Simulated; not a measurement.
What does this script print? It uses the DFT code, driven from Python.

The script, `c2h4ssi_field.py`:
```python
# -*- coding: utf-8 -*-
"""Dipole of C2H4SSi in the field of point charges."""

import dft as az
import numpy as np


def main():
    geometry_ang = [
        ("C", (0.2212, 1.7736, -1.5766)),
        ("C", (0.1956, 0.979, -0.7277)),
        ("Si", (0.2022, -0.3201, 0.5943)),
        ("S", (-1.2038, -1.7682, 0.1825)),
        ("H", (0.1466, 2.551, -2.3733)),
        ("H", (-0.0459, 0.2769, 1.9422)),
        ("H", (1.5719, -1.0146, 0.6574)),
        ("H", (-0.9956, -2.5346, 1.2453)),
    ]
    molecule = az.Crystal.molecule()
    for symbol, xyz in geometry_ang:
        molecule = molecule.atom(symbol, xyz)

    setup = (
        molecule.calculation()
        .basis(gaussian="def2-SVPD")
        .functional("pbe")
        .forces()
    )
    # charges +q and -q at -R and +R make a nearly even field 2 k q / R^2 at the centre
    centre = np.mean([site.position_ang for site in molecule.cartesian_sites], axis=0)
    field = 2 * 14.399645 * 4.0 / 25.0 ** 2


    def dipole(axis, sign):
        arm = 25.0 * np.eye(3)[axis]
        pair = [{"charge": sign * 4.0, "position_ang": (centre - arm).tolist()}, {"charge": -sign * 4.0, "position_ang": (centre + arm).tolist()}]
        deck = setup.input().set(az.key.basis.gaussian.point_charges, pair)
        return np.array(az.Session.from_dict(deck).plan().execute().report["charge_distribution"]["dipole_moment_e_ang"])


    print(f"field {field:.4f} V/A")
    alpha = np.array([(dipole(axis, 1) - dipole(axis, -1)) / (2 * field) * 14.399645 for axis in range(3)])
    print("polarisability tensor (A^3)")
    print(np.array2string(alpha, precision=3, suppress_small=True))
    print(f"mean {np.trace(alpha) / 3:.3f} A^3 = {np.trace(alpha) / 3 / 0.14818471:.2f} bohr^3")


if __name__ == "__main__":
    main()
```

Output of `python c2h4ssi_field.py`:
```text
field 0.1843 V/A
polarisability tensor (A^3)
[[ 9.348  1.128  0.009]
 [ 1.148 11.98  -2.037]
 [ 0.001 -2.018 10.495]]
mean 10.608 A^3 = 71.58 bohr^3
```

These settings explore the input space; basis and method may be short of convergence. The geometry is a force-field or estimated start, not a minimum of this method, and the basis set is short of its limit. The field of two point charges is only nearly even. Timing: 22 s on 1 thread of Arm Neoverse V1 (shared host), peak memory 0.22 GiB.
